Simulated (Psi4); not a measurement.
**C2H6Se (dimethyl selenide) at B3LYP/6-31G(d) (Cartesian functions)**

What is the vertical singlet–triplet gap of C2H6Se (dimethyl selenide) at B3LYP/6-31G* (Cartesian functions)? 

Program for the calculation: Psi4 1.11.

## 1. Starting point

C2H6Se: 9 atoms, total charge 0, spin state singlet. SMILES: `C[Se]C`. The coordinates come from a PBE0-D4/def2-TZVP relaxation.

Bond lengths: C1–Se2 1.940 Å, Se2–C3 1.940 Å, C1–H4 1.090 Å, C1–H5 1.089 Å, C1–H6 1.090 Å, C3–H7 1.090 Å, C3–H8 1.090 Å, C3–H9 1.089 Å. Some angles: C1–Se2–C3 96.9°, Se2–C1–H4 110.4°, Se2–C1–H5 107.0°, Se2–C1–H6 110.4°, Se2–C3–H7 110.4°, Se2–C3–H8 110.4°, Se2–C3–H9 107.0°, H4–C1–H5 109.3°, H4–C1–H6 110.4°, H5–C1–H6 109.3°.

## 2. Energy and forces at B3LYP/6-31G(d) (Cartesian functions)

File run.py:

```python
import psi4

psi4.set_memory(1600000000)
psi4.set_num_threads(1)
psi4.core.set_output_file('c2h6se.out', False)

geom = psi4.geometry("""
0 1
C     -1.12325321     1.26309294    -2.15050833
Se     2.14880758     1.07657697    -0.50682455
C      1.18240164    -1.27140774     2.13803614
H     -1.68676954    -0.59299606    -2.84063631
H     -0.92483197     2.54980746    -3.74543718
H     -2.53790219     2.00443250    -0.85113265
H     -0.29895467    -0.45769167     3.31420168
H      0.55104414    -3.05285255     1.32110753
H      2.85632104    -1.60664515     3.28869037
units au
symmetry c1
""")

psi4.set_options({
    'puream': False,
    'e_convergence': 1e-09,
    'd_convergence': 1e-08,
    'scf_type': 'pk',
    'dft_radial_points': 99,
    'dft_spherical_points': 590,
})

e_tot, wfn = psi4.gradient("b3lyp/6-31G*", return_wfn=True)
print('gradient / Eh bohr^-1')
print(e_tot.np.round(6))
print(f'energy = {wfn.energy():.10f} Eh')
```

Run with:

```console
python run.py
```

c2h6se.out (excerpt; [...] marks lines left out):

```text
[...]
  Running in c1 symmetry.
[...]
  Nuclear repulsion =  187.068899508428473
[...]
  Multiplicity = 1
[...]
  Nalpha       = 26
  Nbeta        = 26
[...]
    Number of basis functions: 77
[...]
   @RKS iter   1: -2480.28209992810116   -2.16794e+00   3.01825e-02 ADIIS/DIIS
[...]
   @RKS iter  10: -2481.11733677887105   -1.22782e-11   5.66676e-09 DIIS
[...]
    Orbital Energies [Eh]
    ---------------------
    Doubly Occupied:
       1A   -453.882395     2A    -58.077668     3A    -52.135423
       4A    -52.134284     5A    -52.131450     6A    -10.204689
       7A    -10.204680     8A     -7.811363     9A     -5.757168
      10A     -5.753072    11A     -5.742945    12A     -2.090848
      13A     -2.090382    14A     -2.081895    15A     -2.078643
      16A     -2.076958    17A     -0.771067    18A     -0.699912
      19A     -0.593907    20A     -0.434736    21A     -0.433165
      22A     -0.418062    23A     -0.410094    24A     -0.347585
      25A     -0.303692    26A     -0.205986
[...]
  @RKS Final Energy: -2481.11733677887105
   => Energetics <=
    Nuclear Repulsion Energy =            187.0688995084284727
    One-Electron Energy =               -3821.8438943700825803
    Two-Electron Energy =                1234.3212688466596774
    DFT Exchange-Correlation Energy =     -80.6636107638766475
    Empirical Dispersion Energy =           0.0000000000000000
    VV10 Nonlocal Energy =                  0.0000000000000000
    Total Energy =                      -2481.1173367788710493
[...]
 Multipole Moments:
 ------------------------------------------------------------------------------------
     Multipole            Electronic (a.u.)      Nuclear  (a.u.)        Total (a.u.)
 ------------------------------------------------------------------------------------
 L = 1.  Multiply by 2.5417464519 to convert [e a0] to [Debye]
 Dipole X            :          8.6242579           -9.1958006           -0.5715426
 Dipole Y            :          4.3979330           -4.6893379           -0.2914049
 Dipole Z            :         -2.0372343            2.1722450            0.1350107
 Magnitude           :                                                    0.6555957
[...]
  -Total Gradient:
     Atom            X                  Y                   Z
    ------   -----------------  -----------------  -----------------
       1        0.006062780827    -0.000515724206     0.003194884770
       2       -0.012532295961    -0.006375702861     0.002978989499
       3        0.001731683713     0.004388232397    -0.005063065019
       4        0.001332582796     0.001547761344     0.000978024024
       5        0.000394904690    -0.001148385380     0.001671180174
       6        0.002046614729    -0.000629761004    -0.000680943335
       7        0.001481941146    -0.000042772551    -0.001613371200
       8        0.000795846533     0.002067537738     0.000005937388
       9       -0.001316539390     0.000707557467    -0.001471045324
[...]
```

Standard output:

```text
gradient / Eh bohr^-1
[[ 6.0630e-03 -5.1600e-04  3.1950e-03]
 [-1.2532e-02 -6.3760e-03  2.9790e-03]
 [ 1.7320e-03  4.3880e-03 -5.0630e-03]
 [ 1.3330e-03  1.5480e-03  9.7800e-04]
 [ 3.9500e-04 -1.1480e-03  1.6710e-03]
 [ 2.0470e-03 -6.3000e-04 -6.8100e-04]
 [ 1.4820e-03 -4.3000e-05 -1.6130e-03]
 [ 7.9600e-04  2.0680e-03  6.0000e-06]
 [-1.3170e-03  7.0800e-04 -1.4710e-03]]
energy = -2481.1173367789 Eh
```

Wall time 17 s (1 thread of Intel Xeon Platinum 8488C (Sapphire Rapids), shared host); peak memory 1.1 GiB.

## 3. The triplet

File c2h6se.py:

```python
import psi4

psi4.set_memory(1600000000)
psi4.set_num_threads(1)
psi4.set_output_file('run.log', False)

molecule = psi4.geometry("""
0 3
C     -0.594400     0.668400    -1.138000
Se     1.137100     0.569700    -0.268200
C      0.625700    -0.672800     1.131400
H     -0.892600    -0.313800    -1.503200
H     -0.489400     1.349300    -1.982000
H     -1.343000     1.060700    -0.450400
H     -0.158200    -0.242200     1.753800
H      0.291600    -1.615500     0.699100
H      1.511500    -0.850200     1.740300
units angstrom
symmetry c1
""")

psi4.set_options({
    'basis': '6-31G*',
    'reference': 'uks',
    'puream': False,
    'e_convergence': 1e-09,
    'd_convergence': 1e-08,
    'scf_type': 'pk',
    'dft_radial_points': 99,
    'dft_spherical_points': 590,
    'maxiter': 200,
})

e, wfn = psi4.gradient('b3lyp', return_wfn=True)
psi4.oeprop(wfn, 'WIBERG_LOWDIN_INDICES', 'QUADRUPOLE', 'DIPOLE', title='B3LYP')
print('gradient / Eh bohr^-1')
print(e.np.round(6))
print(f'energy = {wfn.energy():.10f} Eh')
```

Run with:

```console
python c2h6se.py
```

run.log (excerpt; [...] marks lines left out):

```text
[...]
  Running in c1 symmetry.
[...]
  Nuclear repulsion =  187.068899557279138
[...]
  Multiplicity = 3
[...]
  Nalpha       = 27
  Nbeta        = 25
[...]
    Number of basis functions: 77
[...]
   @UKS iter   1: -2480.09389593839569   -1.97974e+00   3.01704e-02 DIIS/ADIIS
[...]
   @UKS iter  13: -2480.94872699027474    1.81899e-12   3.72868e-09 DIIS
[...]
   @S^2 Observed:                2.002641603E+00
[...]
    Orbital Energies [Eh]
    ---------------------
    Alpha Occupied:
       1A   -453.928478     2A    -58.121283     3A    -52.180556
       4A    -52.176918     5A    -52.176738     6A    -10.185172
       7A    -10.185146     8A     -7.857290     9A     -5.803760
      10A     -5.793990    11A     -5.793906    12A     -2.134340
      13A     -2.131920    14A     -2.131492    15A     -2.126366
      16A     -2.124582    17A     -0.795643    18A     -0.701818
      19A     -0.619107    20A     -0.444250    21A     -0.432191
      22A     -0.420511    23A     -0.414018    24A     -0.358676
      25A     -0.329079    26A     -0.275144    27A     -0.049227
    Alpha Virtual:
[...]
  @UKS Final Energy: -2480.94872699027474
   => Energetics <=
    Nuclear Repulsion Energy =            187.0688995572791384
    One-Electron Energy =               -3820.4195596542904241
    Two-Electron Energy =                1233.0698366816577618
    DFT Exchange-Correlation Energy =     -80.6679035749213114
    Empirical Dispersion Energy =           0.0000000000000000
    VV10 Nonlocal Energy =                  0.0000000000000000
    Total Energy =                      -2480.9487269902747357
[...]
  -Total Gradient:
     Atom            X                  Y                   Z
    ------   -----------------  -----------------  -----------------
       1        0.041548394621     0.007891996675     0.007516097596
       2       -0.089651842232    -0.045724082143     0.021162820210
       3        0.025113100845     0.026071291128    -0.023229617506
       4        0.006878081933     0.005988070747     0.001403747716
       5       -0.004207395812    -0.000229304191    -0.001508399619
       6        0.008702673463     0.000314807164    -0.002937396982
       7        0.007641118703     0.001456162044    -0.004802003585
       8        0.005825243377     0.007072258058    -0.000519627303
       9       -0.001851961972    -0.002842511113     0.002914995499
[...]
```

On the terminal:

```text
gradient / Eh bohr^-1
[[ 0.041548  0.007892  0.007516]
 [-0.089652 -0.045724  0.021163]
 [ 0.025113  0.026071 -0.02323 ]
 [ 0.006878  0.005988  0.001404]
 [-0.004207 -0.000229 -0.001508]
 [ 0.008703  0.000315 -0.002937]
 [ 0.007641  0.001456 -0.004802]
 [ 0.005825  0.007072 -0.00052 ]
 [-0.001852 -0.002843  0.002915]]
energy = -2480.9487269903 Eh
```

Run time: 29 s. Hardware: 1 thread of Intel Xeon Platinum 8488C (Sapphire Rapids), shared host; peak memory 1.1 GiB.

## 4. Results

Level: B3LYP/6-31G* (Cartesian functions).

| quantity | value |
| --- | --- |
| singlet: total energy | -2481.11734 Eh |
| singlet: dipole moment | 1.67 D |
| singlet: HOMO energy | -5.61 eV |
| singlet: LUMO energy | 0.63 eV |
| singlet: HOMO–LUMO gap | 6.24 eV |
| singlet: largest force on an atom | 0.739 eV/Å |
| triplet: total energy | -2480.94873 Eh |
| triplet: dipole moment | 1.74 D |
| triplet: HOMO energy (highest over α and β) | -1.34 eV |
| triplet: ⟨S²⟩ | 2.003 |
| triplet: largest force on an atom | 5.288 eV/Å |
| vertical energy of the triplet above the singlet | 4.588 eV |

**Reading.** At this shape the triplet lies 4.59 eV (443 kJ/mol) above the singlet. The largest force (singlet) is 0.74 eV/Å: the shape isn't a stationary point for this species at this level.
